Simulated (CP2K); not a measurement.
**SiH2Br2 (dibromosilane): PBE/def2-SVP**

What is the vertical ionisation energy of SiH2Br2 (dibromosilane) at PBE/def2-SVP? 

The calculation is run with CP2K 2026.2.

2 further runs of the same task are left out: 2 that didn't finish.

### 1 The molecule

SiH2Br2 has 5 atoms, charge 0, and is taken as a singlet. SMILES: `Br[SiH2]Br`. The shape is that of a PBE0-D4/def2-TZVP optimisation.

Bond lengths: Br1–Si2 2.207 Å, Si2–Br3 2.207 Å, Si2–H4 1.476 Å, Si2–H5 1.476 Å. Angles: Br1–Si2–Br3 110.8°, Br1–Si2–H4 108.4°, Br1–Si2–H5 108.4°, Br3–Si2–H4 108.4°, Br3–Si2–H5 108.4°, H4–Si2–H5 112.5°.

### 2 The energy at PBE/def2-SVP

calc.inp

```
&GLOBAL
  PROJECT_NAME calc
  RUN_TYPE ENERGY
  PRINT_LEVEL MEDIUM
&END GLOBAL

&FORCE_EVAL
  METHOD QUICKSTEP
  &DFT
    BASIS_SET_FILE_NAME ./def2_svp.basis
    POTENTIAL_FILE_NAME POTENTIAL
    &QS
      METHOD GAPW
      EPS_DEFAULT 1.0E-10
    &END QS
    &MGRID
      CUTOFF 280
      REL_CUTOFF 50
      NGRIDS 4
    &END MGRID
    &POISSON
      PERIODIC NONE
      POISSON_SOLVER MULTIPOLE
    &END POISSON
    &SCF
      SCF_GUESS ATOMIC
      EPS_SCF 1.0E-06
      MAX_SCF 40
      &OT
        MINIMIZER DIIS
        PRECONDITIONER FULL_ALL
      &END OT
      &OUTER_SCF
        EPS_SCF 1.0E-06
        MAX_SCF 8
      &END OUTER_SCF
    &END SCF
    &XC
      &XC_FUNCTIONAL
        &GGA_X_PBE
        &END GGA_X_PBE
        &GGA_C_PBE
        &END GGA_C_PBE
      &END XC_FUNCTIONAL
    &END XC
    &PRINT
      &MOMENTS
        PERIODIC F
        REFERENCE COM
        MAX_MOMENT 1
      &END MOMENTS
      &MO_CUBES
        NLUMO 1
        NHOMO -1
        WRITE_CUBE F
      &END MO_CUBES
      &LOWDIN ON
      &END LOWDIN
      &HIRSHFELD OFF
      &END HIRSHFELD
    &END PRINT
  &END DFT
  &SUBSYS
    &CELL
      ABC 9.8 10.1 9.4
      PERIODIC NONE
    &END CELL
    &COORD
      UNIT bohr
      Br    -3.1609260    -2.3419187     0.6846667
      Si     0.2990114    -0.0874754     0.1033302
      Br    -0.5585464     3.4282655    -1.9691135
      H      2.0851805    -1.5934738    -1.4205260
      H      1.3352616     0.5945834     2.6016426
    &END COORD
    &TOPOLOGY
      &CENTER_COORDINATES
      &END CENTER_COORDINATES
    &END TOPOLOGY
    &KIND Br
      BASIS_SET def2-SVP
      POTENTIAL ALL
      LEBEDEV_GRID 194
      RADIAL_GRID 100
    &END KIND
    &KIND Si
      BASIS_SET def2-SVP
      POTENTIAL ALL
      LEBEDEV_GRID 194
      RADIAL_GRID 100
    &END KIND
    &KIND H
      BASIS_SET def2-SVP
      POTENTIAL ALL
      LEBEDEV_GRID 194
      RADIAL_GRID 100
    &END KIND
  &END SUBSYS
&END FORCE_EVAL
```

Launch:

```console
$ OMP_NUM_THREADS=1 cp2k.psmp -i calc.inp > calc.out 2>&1
```

What it wrote:

```text
CP2K| version string:                                       CP2K version 2026.2
[...]
 GLOBAL| Method name                                                        CP2K
[...]
 GLOBAL| Run type                                                         ENERGY
[...]
 DFT| Spin restricted Kohn-Sham (RKS) calculation                            RKS
 DFT| Multiplicity                                                             1
[...]
 DFT| Charge                                                                   0
[...]
 FUNCTIONAL| GGA_X_PBE:
[...]
 FUNCTIONAL| GGA_C_PBE:
[...]
 QS| Method:                                                                GAPW
[...]
 QS| Density cutoff [a.u.]:                                                140.0
[...]
 QS| Relative density cutoff [a.u.]:                                        25.0
[...]
                             - Atoms:                                          5
[...]
                             - Spherical basis functions:                     92
[...]
 Number of electrons:                                                         86
[...]
     1 OT DIIS     0.15E+00    0.8     0.48801459     -5370.0492550313 -5.37E+03
[...]
     6 OT DIIS     0.15E+00    0.8     0.00000086     -5437.4461825388 -3.69E-09
  *** SCF run converged in     6 steps ***
[...]
  Overlap energy of the core charge distribution:               0.00000016866308
  Self energy of the core charge distribution:              -1510.74583485446942
  Core Hamiltonian energy:                                  -4310.30405031302234
  Hartree energy:                                             308.42146878932033
  Exchange-correlation energy:                                -38.79746279405067
[...]
                     Mulliken Population Analysis
 #  Atom  Element  Kind  Atomic population                           Net charge
       1     Br       1         35.193491                             -0.193491
       2     Si       2         13.573838                              0.426162
       3     Br       1         35.192393                             -0.192393
       4     H        3          1.020829                             -0.020829
       5     H        3          1.019449                             -0.019449
 # Total charge                             86.000000                 -0.000000
[...]
  Dipole moment [Debye]
    X=  0.9828999E+00 Y= -0.2764270E+00 Z=  0.3443447E+00  Total=      1.0775331
[...]
 HOMO - LUMO gap [eV] :    5.960627
 ENERGY| Total FORCE_EVAL ( QS ) energy [hartree]          -5437.446182538755238
[...]
```

It took 39 s on 1 thread of Arm Neoverse V2, shared host; peak memory 0.55 GiB.

### 3 The doublet cation, same level

molecule.inp

```
&FORCE_EVAL
   METHOD QUICKSTEP
   &DFT
      BASIS_SET_FILE_NAME ./def2_svp.basis
      POTENTIAL_FILE_NAME POTENTIAL
      CHARGE 1
      MULTIPLICITY 2
      LSD T
      &QS
         METHOD GAPW
         EPS_DEFAULT 1.0E-10
      &END QS
      &MGRID
         CUTOFF 280
         REL_CUTOFF 50
         NGRIDS 4
      &END MGRID
      &POISSON
         PERIODIC NONE
         POISSON_SOLVER MULTIPOLE
      &END POISSON
      &SCF
         SCF_GUESS ATOMIC
         EPS_SCF 1.0E-06
         MAX_SCF 40
         &OT ON
            MINIMIZER DIIS
            PRECONDITIONER FULL_ALL
         &END OT
         &OUTER_SCF
            EPS_SCF 1.0E-06
            MAX_SCF 8
         &END OUTER_SCF
      &END SCF
      &XC
         &XC_FUNCTIONAL
            &GGA_X_PBE
            &END GGA_X_PBE
            &GGA_C_PBE
            &END GGA_C_PBE
         &END XC_FUNCTIONAL
      &END XC
      &PRINT
         &MOMENTS
            PERIODIC F
            REFERENCE COM
            MAX_MOMENT 1
         &END MOMENTS
         &MO_CUBES
            NLUMO 5
            NHOMO -1
            WRITE_CUBE F
         &END MO_CUBES
         &LOWDIN ON
         &END LOWDIN
         &HIRSHFELD OFF
         &END HIRSHFELD
      &END PRINT
   &END DFT
   &SUBSYS
      &CELL
         ABC [angstrom] 9.8 10.1 9.4
         PERIODIC NONE
      &END CELL
      &COORD
         Br    -1.672690    -1.239290     0.362310
         Si     0.158230    -0.046290     0.054680
         Br    -0.295570     1.814160    -1.042010
         H      1.103430    -0.843230    -0.751710
         H      0.706590     0.314640     1.376730
      &END COORD
      &TOPOLOGY
         &CENTER_COORDINATES
         &END CENTER_COORDINATES
      &END TOPOLOGY
      &KIND Br
         BASIS_SET def2-SVP
         POTENTIAL ALL
         LEBEDEV_GRID 194
         RADIAL_GRID 100
      &END KIND
      &KIND Si
         BASIS_SET def2-SVP
         POTENTIAL ALL
         LEBEDEV_GRID 194
         RADIAL_GRID 100
      &END KIND
      &KIND H
         BASIS_SET def2-SVP
         POTENTIAL ALL
         LEBEDEV_GRID 194
         RADIAL_GRID 100
      &END KIND
   &END SUBSYS
&END FORCE_EVAL

&GLOBAL
   PROJECT molecule
   RUN_TYPE ENERGY
   PRINT_LEVEL MEDIUM
&END GLOBAL
```

Launch:

```console
$ OMP_NUM_THREADS=1 cp2k.psmp -i molecule.inp > molecule.out 2>&1
```

What it wrote:

```text
CP2K| version string:                                       CP2K version 2026.2
[...]
 GLOBAL| Method name                                                        CP2K
[...]
 GLOBAL| Run type                                                         ENERGY
[...]
 DFT| Spin unrestricted (spin-polarized) Kohn-Sham calculation               UKS
 DFT| Multiplicity                                                             2
[...]
 DFT| Charge                                                                   1
[...]
 FUNCTIONAL| GGA_X_PBE:
[...]
 FUNCTIONAL| GGA_C_PBE:
[...]
 QS| Method:                                                                GAPW
[...]
 QS| Density cutoff [a.u.]:                                                140.0
[...]
 QS| Relative density cutoff [a.u.]:                                        25.0
[...]
                             - Atoms:                                          5
[...]
                             - Spherical basis functions:                     92
[...]
 Number of electrons:                                                         43
[...]
     1 OT DIIS     0.15E+00    1.5     0.25387752     -5358.7862794859 -5.36E+03
[...]
    29 OT DIIS     0.15E+00    1.5     0.00000089     -5437.0750732490 -1.28E-09
  *** SCF run converged in    29 steps ***
[...]
  Overlap energy of the core charge distribution:               0.00000016866302
  Self energy of the core charge distribution:              -1510.74583485446942
  Core Hamiltonian energy:                                  -4310.58473671849424
  Hartree energy:                                             308.71644493510252
  Exchange-correlation energy:                                -38.48496191975457
[...]
                     Mulliken Population Analysis
 #  Atom  Element  Kind  Atomic population (alpha,beta) Net charge  Spin moment
       1     Br       1        17.614246    17.224791     0.160964     0.389455
       2     Si       2         6.765916     6.796226     0.437858    -0.030310
       3     Br       1        17.614162    17.223283     0.162554     0.390879
       4     H        3         0.502771     0.378020     0.119209     0.124751
       5     H        3         0.502905     0.377680     0.119415     0.125225
 # Total charge and spin       43.000000    42.000000     1.000000     1.000000
[...]
  Dipole moment [Debye]
    X=  0.2450706E+01 Y= -0.6997204E+00 Z=  0.8469235E+00  Total=      2.6856745
[...]
 HOMO - LUMO gap [eV] :    0.076202
 ENERGY| Total FORCE_EVAL ( QS ) energy [hartree]          -5437.075073249033267
[...]
```

Wall time 1.8 min (1 thread of Arm Neoverse V2, shared host); peak memory 0.67 GiB.

### 4 What came out

At PBE/def2-SVP:

```
                                          quantity           value
                     singlet SiH2Br2: total energy  -5437.44618 Eh
                    singlet SiH2Br2: dipole moment          1.08 D
                      singlet SiH2Br2: HOMO energy        -7.14 eV
                      singlet SiH2Br2: LUMO energy        -1.18 eV
                    singlet SiH2Br2: HOMO–LUMO gap         5.96 eV
                      doublet cation: total energy  -5437.07507 Eh
doublet cation: HOMO energy (highest over α and β)       -13.13 eV
 doublet cation: LUMO energy (lowest over α and β)       -13.06 eV
                              doublet cation: ⟨S²⟩           0.752
vertical ionisation energy (to the doublet cation)       10.098 eV
```

In words: The vertical ionisation energy comes to 10.10 eV (233 kcal/mol). The negative HOMO energy of the first species, 7.14 eV, lies 2.96 eV below that difference.
